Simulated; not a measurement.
# F2H6SW: reaction (ligand exchange), part 3 of 4

How high is the barrier for the reaction (ligand exchange)? Relax the two ends, then run a nudged elastic band between them. Meant to form: W1–S8, H10–H2; to break: W1–H2, H10–S8. The start is a guess near the saddle point, from which both ends are pulled out.

RKS B3LYP/def2-SVP.

## (8) Nudged elastic band

crystal.atoms is end A as relaxed above, and neb.final_atoms is end B, turned to lie on A. With 7 inner images the band has 9 in all. The start path is listed, through a guess of the saddle.

The input, input.yaml:

```yaml
crystal:
  periodic: [false, false, false]
  atoms:
    - { symbol: W, position_ang: [0.071125, -0.047529, 0.01231] }
    - { symbol: H, position_ang: [-0.418986, 0.308004, 1.595535] }
    - { symbol: F, position_ang: [1.915895, 0.333778, -0.170617] }
    - { symbol: H, position_ang: [0.122534, 1.2505, -1.041731] }
    - { symbol: H, position_ang: [-1.057079, 1.17319, 0.259417] }
    - { symbol: F, position_ang: [-0.465968, -1.820835, -0.384861] }
    - { symbol: H, position_ang: [-1.10583, 0.123623, -1.165121] }
    - { symbol: S, position_ang: [1.596356, -1.865423, 2.0328] }
    - { symbol: H, position_ang: [2.402947, -2.424292, 1.100771] }
    - { symbol: H, position_ang: [0.713005, -2.888917, 1.974196] }
basis:
  gaussian: { orbitals: def2-SVP }
hamiltonian:
  xc: b3lyp
neb:
  order_check: false
  images: 7
  f_tol: 0.05
  max_iterations: 50
  final_atoms:
    - { symbol: W, position_ang: [0.3874662, -0.65795703, -0.47004992] }
    - { symbol: H, position_ang: [-0.03449157, 0.28079139, 4.02870637] }
    - { symbol: F, position_ang: [1.51376413, 0.66347695, 0.18121625] }
    - { symbol: H, position_ang: [-0.57944325, 0.82611019, -1.28215729] }
    - { symbol: H, position_ang: [-0.95783035, -0.47236243, 0.52002934] }
    - { symbol: F, position_ang: [-0.31776653, -1.65219515, -1.86724855] }
    - { symbol: H, position_ang: [0.09095365, 0.74530454, -1.78791593] }
    - { symbol: S, position_ang: [1.13764676, -2.41898869, 0.85046998] }
    - { symbol: H, position_ang: [2.29559678, -2.77356622, 0.21800251] }
    - { symbol: H, position_ang: [0.2381032, -0.39851454, 3.82164625] }
  initial_path:
    images:
      - { positions_ang: [[0.071125, -0.047529, 0.01231], [-0.418986, 0.308004, 1.595535], [1.915895, 0.333778, -0.170617], [0.122534, 1.2505, -1.041731], [-1.057079, 1.17319, 0.259417], [-0.465968, -1.820835, -0.384861], [-1.10583, 0.123623, -1.165121], [1.596356, -1.865423, 2.0328], [2.402947, -2.424292, 1.100771], [0.713005, -2.888917, 1.974196]] }
      - { positions_ang: [[0.04947313, -0.03819152, 0.00926331], [-0.29899499, 0.24102423, 1.71367622], [1.89523499, 0.24751523, -0.1450139], [0.08789827, 1.36520337, -0.79171102], [-1.22638641, 0.87760201, 0.21047517], [-0.35320506, -1.83053457, -0.27738202], [-0.84912621, 0.07973117, -1.30338962], [1.64655564, -1.86348095, 1.73373683], [2.09549816, -2.59462201, 1.0635563], [0.72705147, -2.34214795, 1.99948773]] }
      - { positions_ang: [[0.02782127, -0.02885404, 0.00621662], [-0.17900398, 0.17404446, 1.83181744], [1.87457499, 0.16125247, -0.1194108], [0.05326255, 1.47990673, -0.54169103], [-1.39569381, 0.58201401, 0.16153334], [-0.24044212, -1.84023414, -0.16990304], [-0.59242243, 0.03583933, -1.44165825], [1.69675529, -1.86153889, 1.43467365], [1.78804931, -2.76495202, 1.02634159], [0.74109794, -1.79537891, 2.02477947]] }
      - { positions_ang: [[0.0061694, -0.01951656, 0.00316994], [-0.05901298, 0.10706468, 1.94995866], [1.85391498, 0.0749897, -0.0938077], [0.01862682, 1.5946101, -0.29167105], [-1.56500122, 0.28642602, 0.11259151], [-0.12767918, -1.84993371, -0.06242405], [-0.33571864, -0.0080525, -1.57992687], [1.74695493, -1.85959684, 1.13561048], [1.48060047, -2.93528203, 0.98912689], [0.75514441, -1.24860986, 2.0500712]] }
      - { positions_ang: [[-0.01548246, -0.01017908, 0.00012325], [0.06097803, 0.04008491, 2.06809987], [1.83325497, -0.01127307, -0.0682046], [-0.01600891, 1.70931347, -0.04165107], [-1.73430862, -0.00916197, 0.06364968], [-0.01491623, -1.85963328, 0.04505493], [-0.07901486, -0.05194433, -1.71819549], [1.79715457, -1.85765479, 0.8365473], [1.17315162, -3.10561205, 0.95191219], [0.76919088, -0.70184081, 2.07536294]] }
      - { positions_ang: [[0.0852547, -0.17212357, -0.11742004], [0.03711063, 0.10026153, 2.5582515], [1.75338226, 0.15741444, -0.00584939], [-0.15686749, 1.48851265, -0.35177762], [-1.54018905, -0.12496209, 0.17774459], [-0.09062881, -1.80777375, -0.43302094], [-0.03652273, 0.14736788, -1.7356256], [1.63227762, -1.99798826, 0.84002797], [1.45376291, -3.02260059, 0.76843477], [0.63641896, -0.62600925, 2.51193377]] }
      - { positions_ang: [[0.18599187, -0.33406806, -0.23496333], [0.01324323, 0.16043815, 3.04840312], [1.67350955, 0.32610194, 0.05650583], [-0.29772608, 1.26771183, -0.66190418], [-1.34606949, -0.2407622, 0.29183951], [-0.16634138, -1.75591421, -0.91109681], [0.0059694, 0.3466801, -1.75305571], [1.46740066, -2.13832174, 0.84350864], [1.7343742, -2.93958914, 0.58495735], [0.50364704, -0.55017768, 2.94850459]] }
      - { positions_ang: [[0.28672903, -0.49601255, -0.35250663], [-0.01062417, 0.22061477, 3.53855474], [1.59363684, 0.49478944, 0.11886104], [-0.43858467, 1.04691101, -0.97203074], [-1.15194992, -0.35656232, 0.40593443], [-0.24205396, -1.70405468, -1.38917268], [0.04846152, 0.54599232, -1.77048582], [1.30252371, -2.27865521, 0.84698931], [2.01498549, -2.85657768, 0.40147993], [0.37087512, -0.47434611, 3.38507542]] }
      - { positions_ang: [[0.3874662, -0.65795703, -0.47004992], [-0.03449157, 0.28079139, 4.02870637], [1.51376413, 0.66347695, 0.18121625], [-0.57944325, 0.82611019, -1.28215729], [-0.95783035, -0.47236243, 0.52002934], [-0.31776653, -1.65219515, -1.86724855], [0.09095365, 0.74530454, -1.78791593], [1.13764676, -2.41898869, 0.85046998], [2.29559678, -2.77356622, 0.21800251], [0.2381032, -0.39851454, 3.82164625]] }
```

Started as:

```console
dft run input.yaml --threads 2 --pin off --max-ram 3072MiB --backend cpu --events-out ev --progress --plain --runs-dir out
```

What it wrote:

```text
Warning: RAYON_NUM_THREADS=2 ignored (pool sized by the plan → 2); use --threads N
Engine: dft, aarch64-unknown-linux-gnu
Functional definition: B3LYP
  parameter a0 = 0.2
  parameter ax = 0.72
  parameter ac = 0.81
  exchange = (1 - a0 - ax)*slater_x + ax*b88_x + a0*exact_x
  correlation = (1 - ac)*vwn_rpa_c + ac*lyp_c
1141 factors; integrals over basis functions are off by at most 3.7e-4 eV
mean field evaluation 1: about -18183.1503 eV, gradient 4.7e1 eV
mean field evaluation 2: about -18166.4697 eV, gradient 1.1e2 eV
mean field evaluation 4: about -18186.9580 eV, gradient 3.7e0 eV
mean field evaluation 8: about -18187.0421 eV, gradient 2.5e-1 eV
mean field evaluation 16: about -18187.0423 eV, gradient 5.6e-5 eV
mean field -18187.04227996 eV, -668.3614761686 hartree, gradient 1.1e-5 eV, S^2 0.000000; 0 other end points of the search recorded, 0 dependent functions left out
[... 4 lines left out ...]
mean field -18187.49677129 eV, -668.3781784169 hartree, gradient 2.4e-5 eV, S^2 0.000000; 0 other end points of the search recorded, 0 dependent functions left out
[... 2 lines left out ...]
NEB end point (image 0): max|allowed force component| = 2.396e-2 eV/Å (the criterion of neb.relax_end_points is 1.000e-2)
NEB end point (image 8): max|allowed force component| = 6.886e-3 eV/Å (the criterion of neb.relax_end_points is 1.000e-2)
[... 1 line left out ...]
mean field -18183.00035439 eV, -668.2129381436 hartree, gradient 5.0e-5 eV, S^2 0.000000; 0 other end points of the search recorded, 0 dependent functions left out
[... 4 lines left out ...]
mean field -18179.55370018 eV, -668.0862759376 hartree, gradient 3.3e-5 eV, S^2 0.000000; 0 other end points of the search recorded, 0 dependent functions left out
[... 4 lines left out ...]
mean field -18179.71517890 eV, -668.0922101711 hartree, gradient 9.1e-6 eV, S^2 0.000000; 0 other end points of the search recorded, 0 dependent functions left out
[... 4 lines left out ...]
mean field -18178.52756994 eV, -668.0485663467 hartree, gradient 1.9e-5 eV, S^2 0.000000; 2 other end points of the search recorded, 0 dependent functions left out
[... 3 lines left out ...]
mean field -18177.39779167 eV, -668.0070477613 hartree, gradient 2.5e-5 eV, S^2 0.000000; 0 other end points of the search recorded, 0 dependent functions left out
[... 4 lines left out ...]
mean field -18174.64043860 eV, -667.9057169049 hartree, gradient 7.0e-5 eV, S^2 0.000000; 0 other end points of the search recorded, 0 dependent functions left out
[... 4 lines left out ...]
mean field -18182.58611901 eV, -668.1977152742 hartree, gradient 6.4e-5 eV, S^2 0.000000; 0 other end points of the search recorded, 0 dependent functions left out
[... from here on, the SCF cycles and remarks between the steps are left out, and one step in 2 is shown ...]
NEB iter   1: max|band force component| = 4.286e1 eV/Å  barrier→ = 12.4018 eV  barrier← = 12.8563 eV  Δτ_max = 0.2000 Å  (319 SCF iters)
NEB iter   2: max|band force component| = 1.010e1 eV/Å  barrier→ = 6.1707 eV  barrier← = 6.6252 eV  Δτ_max = 0.2000 Å  (305 SCF iters)
NEB iter   4: max|band force component| = 2.742e0 eV/Å  barrier→ = 2.6340 eV  barrier← = 3.0885 eV  Δτ_max = 0.2000 Å  (286 SCF iters)
NEB iter   6: max|band force component| = 1.030e0 eV/Å  barrier→ = 1.4423 eV  barrier← = 1.8968 eV  Δτ_max = 0.1959 Å  (259 SCF iters)
NEB iter   8: max|band force component| = 6.782e-1 eV/Å  barrier→ = 1.1902 eV  barrier← = 1.6447 eV  CI = image 4  Δτ_max = 0.1978 Å  (241 SCF iters)
NEB iter  10: max|band force component| = 7.526e-1 eV/Å  barrier→ = 1.0817 eV  barrier← = 1.5361 eV  CI = image 4  Δτ_max = 0.1002 Å  (254 SCF iters)
NEB iter  12: max|band force component| = 6.401e-1 eV/Å  barrier→ = 0.8771 eV  barrier← = 1.3316 eV  CI = image 4  Δτ_max = 0.2000 Å  (250 SCF iters)
NEB iter  14: max|band force component| = 5.335e-1 eV/Å  barrier→ = 0.8103 eV  barrier← = 1.2648 eV  CI = image 4  Δτ_max = 0.1028 Å  (244 SCF iters)
NEB iter  16: max|band force component| = 7.161e-1 eV/Å  barrier→ = 0.7565 eV  barrier← = 1.2110 eV  CI = image 3  Δτ_max = 0.1996 Å  (243 SCF iters)
NEB iter  18: max|band force component| = 1.405e0 eV/Å  barrier→ = 0.9432 eV  barrier← = 1.3977 eV  CI = image 3  Δτ_max = 0.2000 Å  (260 SCF iters)
NEB iter  20: max|band force component| = 1.023e0 eV/Å  barrier→ = 0.7456 eV  barrier← = 1.2001 eV  CI = image 5  Δτ_max = 0.1015 Å  (254 SCF iters)
NEB iter  22: max|band force component| = 9.773e-1 eV/Å  barrier→ = 0.7218 eV  barrier← = 1.1763 eV  CI = image 5  Δτ_max = 0.0508 Å  (248 SCF iters)
NEB iter  24: max|band force component| = 7.385e-1 eV/Å  barrier→ = 0.7346 eV  barrier← = 1.1890 eV  CI = image 3  Δτ_max = 0.2000 Å  (258 SCF iters)
NEB iter  26: max|band force component| = 9.825e-1 eV/Å  barrier→ = 0.7902 eV  barrier← = 1.2447 eV  CI = image 3  Δτ_max = 0.2000 Å  (251 SCF iters)
NEB iter  28: max|band force component| = 8.786e-1 eV/Å  barrier→ = 0.7460 eV  barrier← = 1.2004 eV  CI = image 3  Δτ_max = 0.1989 Å  (260 SCF iters)
NEB iter  30: max|band force component| = 7.934e-1 eV/Å  barrier→ = 0.6717 eV  barrier← = 1.1262 eV  CI = image 3  Δτ_max = 0.1989 Å  (248 SCF iters)
NEB iter  32: max|band force component| = 4.656e-1 eV/Å  barrier→ = 0.6519 eV  barrier← = 1.1064 eV  CI = image 3  Δτ_max = 0.1003 Å  (250 SCF iters)
NEB iter  34: max|band force component| = 3.429e-1 eV/Å  barrier→ = 0.6468 eV  barrier← = 1.1012 eV  CI = image 3  Δτ_max = 0.1006 Å  (243 SCF iters)
NEB iter  36: max|band force component| = 4.159e-1 eV/Å  barrier→ = 0.6458 eV  barrier← = 1.1003 eV  CI = image 3  Δτ_max = 0.0501 Å  (244 SCF iters)
NEB iter  38: max|band force component| = 3.244e-1 eV/Å  barrier→ = 0.6449 eV  barrier← = 1.0994 eV  CI = image 3  Δτ_max = 0.1004 Å  (245 SCF iters)
NEB iter  40: max|band force component| = 3.819e-1 eV/Å  barrier→ = 0.6444 eV  barrier← = 1.0989 eV  CI = image 3  Δτ_max = 0.1002 Å  (252 SCF iters)
NEB iter  42: max|band force component| = 4.262e-1 eV/Å  barrier→ = 0.6441 eV  barrier← = 1.0986 eV  CI = image 3  Δτ_max = 0.1001 Å  (249 SCF iters)
NEB iter  44: max|band force component| = 2.723e-1 eV/Å  barrier→ = 0.6441 eV  barrier← = 1.0986 eV  CI = image 3  Δτ_max = 0.1004 Å  (242 SCF iters)
NEB iter  46: max|band force component| = 2.354e-1 eV/Å  barrier→ = 0.6441 eV  barrier← = 1.0985 eV  CI = image 3  Δτ_max = 0.0501 Å  (254 SCF iters)
NEB iter  48: max|band force component| = 1.617e-1 eV/Å  barrier→ = 0.6441 eV  barrier← = 1.0985 eV  CI = image 3  Δτ_max = 0.0502 Å  (241 SCF iters)
NEB iter  50: max|band force component| = 1.023e-1 eV/Å  barrier→ = 0.6441 eV  barrier← = 1.0986 eV  CI = image 3  Δτ_max = 0.0499 Å  (247 SCF iters)
[...]
this run last wrote the band of iteration 50 to <dir>
Error: NEB band did not converge after 50 iterations: max|band force component| = 1.02e-1 eV/Å (threshold 5.0e-2); raise `neb.max_iterations` in a new run, which can start from the last band evaluated (`neb.initial_path`, with `crystal.atoms` and `neb.final_atoms` set to its first and last images), add images, or start from endpoints closer to local minima. Where this run's directory can be resumed (`checkpoint.write`), a resume goes on for up to `neb.max_iterations` more; to start a new run from the last band, take its images' positions from the `neb_iteration` event of iteration 50 (`data.images[].positions_ang`), in the event stream of the run that computed that iteration (not this run's, if it was resumed behind it). With `checkpoint.write`, `steps/00-neb/state/checkpoint.json` in the run directory holds the last saved band, under `neb.evaluated.images[].positions_ang` (a band under a hybrid functional on support functions is neither saved nor resumed: `neb.initial_path` says where its path is): check the last entry of `neb.iterations` there, which is earlier than 50 if that iteration was not saved or its write failed. If the band's step has no `state` directory and holds `state.next`, a write was cut short, and the file is under `state.next` instead (behind a loss of power it can be under `state.prev`)
this run wrote the band of iteration 50 to <dir> as well, whether or not its events were kept: a new run's `neb.initial_path` can list its `images[].positions_ang`
a run's events are kept only if it was started with --events-out <file>, and are in that file
```

Run time: 19 min. Hardware: 2 threads of Arm Neoverse V2, shared host; peak memory 0.26 GiB.

## (9) The band, image by image

The run ended unconverged after 50 band iterations. The table shows its last band, which is no minimum-energy path. The 7 inner images lie between the fixed ends 0 and 8. Energy is taken from image 0, and the path length is the program's own coordinate along the band.

```tsv
image	path (Å)	energy (eV)	W1–S8 (Å)	H10–H2 (Å)	W1–H2 (Å)	H10–S8 (Å)	band force (eV/Å)
0	0.000	0.0000	3.12	3.41	1.70	1.35	-
1	4.113	0.2506	4.60	4.89	1.69	1.35	0.023
2	8.226	0.1031	3.80	4.80	1.68	1.36	0.039
3*	12.336	0.6441	2.64	0.95	1.85	1.80	0.007
4	15.429	-0.3853	2.33	0.76	3.65	3.35	0.017
5	18.524	-0.0648	2.44	0.76	4.64	5.80	0.102
6	21.630	-0.4242	2.34	0.76	4.26	5.07	0.063
7	24.736	-0.4584	2.33	0.76	4.91	3.34	0.025
8	27.843	-0.4545	2.33	0.76	4.61	3.70	-
```

The star marks the climbing image.

image, energy (eV) and a bar:
```
        0      0.000 ############
        1      0.251 ###################
        2      0.103 ###############
        3      0.644 ##############################
        4     -0.385 ##
        5     -0.065 ###########
        6     -0.424 #
        7     -0.458 
        8     -0.454
```

The top of the band by iteration:

```tsv
iteration	highest image above image 0 (eV)	largest band force (eV/Å)
1	12.4018	42.864
5	1.7709	2.186
9	1.0974	0.630
13	0.7989	0.560
17	0.9324	1.128
21	0.7602	0.783
25	0.6691	1.356
29	0.6680	4.456
33	0.6436	0.343
37	0.6450	0.294
41	0.6442	0.276
45	0.6441	0.407
49	0.6441	0.159
50	0.6441	0.102
```

Positions of all images (Å):

```xyz
10
image=0 dE=0.0000
W     0.071   -0.048    0.012
H    -0.419    0.308    1.596
F     1.916    0.334   -0.171
H     0.123    1.250   -1.042
H    -1.057    1.173    0.259
F    -0.466   -1.821   -0.385
H    -1.106    0.124   -1.165
S     1.596   -1.865    2.033
H     2.403   -2.424    1.101
H     0.713   -2.889    1.974
10
image=1 dE=0.2506
W    -0.298    0.076   -0.564
H    -1.181   -0.454    0.782
F     1.519    0.039   -0.112
H     0.100    1.701   -0.616
H    -1.427    1.140    0.099
F    -0.695   -1.161   -1.918
H    -1.107    1.035   -1.674
S     2.395   -2.387    2.235
H     2.019   -3.673    2.412
H     2.449   -2.174    3.569
10
image=2 dE=0.1031
W    -0.247   -0.168   -0.422
H    -1.114    0.379    0.905
F     1.564   -0.592   -0.704
H     0.507    0.931    0.597
H    -0.808    1.417   -0.525
F    -1.412   -1.609   -0.129
H    -0.730    0.384   -1.950
S     1.546   -1.897    2.447
H     2.663   -1.500    1.794
H     1.804   -3.204    2.199
10
image=3 dE=0.6441
W     0.330   -0.321   -0.128
H    -0.573   -0.498    1.472
F     1.771    0.522   -0.941
H     0.572    0.904    1.013
H    -0.955    0.768   -0.056
F    -0.506   -2.014   -0.212
H    -0.543    0.004   -1.569
S     1.919   -1.507    1.610
H     1.545   -2.763    1.268
H     0.215   -0.952    1.757
10
image=4 dE=-0.3853
W     0.595   -0.565   -0.459
H    -0.730   -0.649    2.944
F     1.880    0.397   -1.385
H     0.434    0.407    0.899
H    -0.631    0.793   -1.093
F    -0.931   -1.617   -0.399
H    -0.520    0.319   -1.786
S     2.012   -2.044    0.658
H     2.032   -1.583    1.935
H    -0.367   -1.315    2.900
10
image=5 dE=-0.0648
W     0.816   -0.351   -0.557
H    -1.985   -1.419    2.991
F     1.689    0.492   -1.940
H     1.151    0.747    0.662
H    -0.388    0.844   -0.290
F    -0.323   -1.497    0.335
H    -0.593    0.023   -1.468
S     2.689   -1.857   -0.131
H     2.507   -2.027    1.201
H    -1.789   -0.813    3.409
10
image=6 dE=-0.4242
W     0.765   -0.534   -0.515
H    -1.676   -1.275    2.893
F     1.862    0.421   -1.663
H    -0.459    0.922   -0.773
H     0.963    0.355    0.895
F    -0.769   -1.499   -0.119
H    -0.552    0.474   -1.496
S     2.318   -2.143    0.162
H     2.667   -1.750    1.414
H    -1.345   -0.829    3.413
10
image=7 dE=-0.4584
W     0.574   -0.432   -0.492
H    -0.841   -0.735    4.195
F     2.052    0.487   -1.130
H    -0.449    0.883   -1.498
H     0.011    0.620    0.691
F    -0.905   -1.522   -0.751
H    -0.174    0.365   -2.105
S     1.639   -1.704    1.137
H     2.209   -2.702    0.400
H    -0.340   -1.117    3.767
10
image=8 dE=-0.4545
W     0.387   -0.658   -0.470
H    -0.034    0.281    4.029
F     1.514    0.663    0.181
H    -0.579    0.826   -1.282
H    -0.958   -0.472    0.520
F    -0.318   -1.652   -1.867
H     0.091    0.745   -1.788
S     1.138   -2.419    0.850
H     2.296   -2.774    0.218
H     0.238   -0.399    3.822
```

(Part 3 of 4 ends here.)
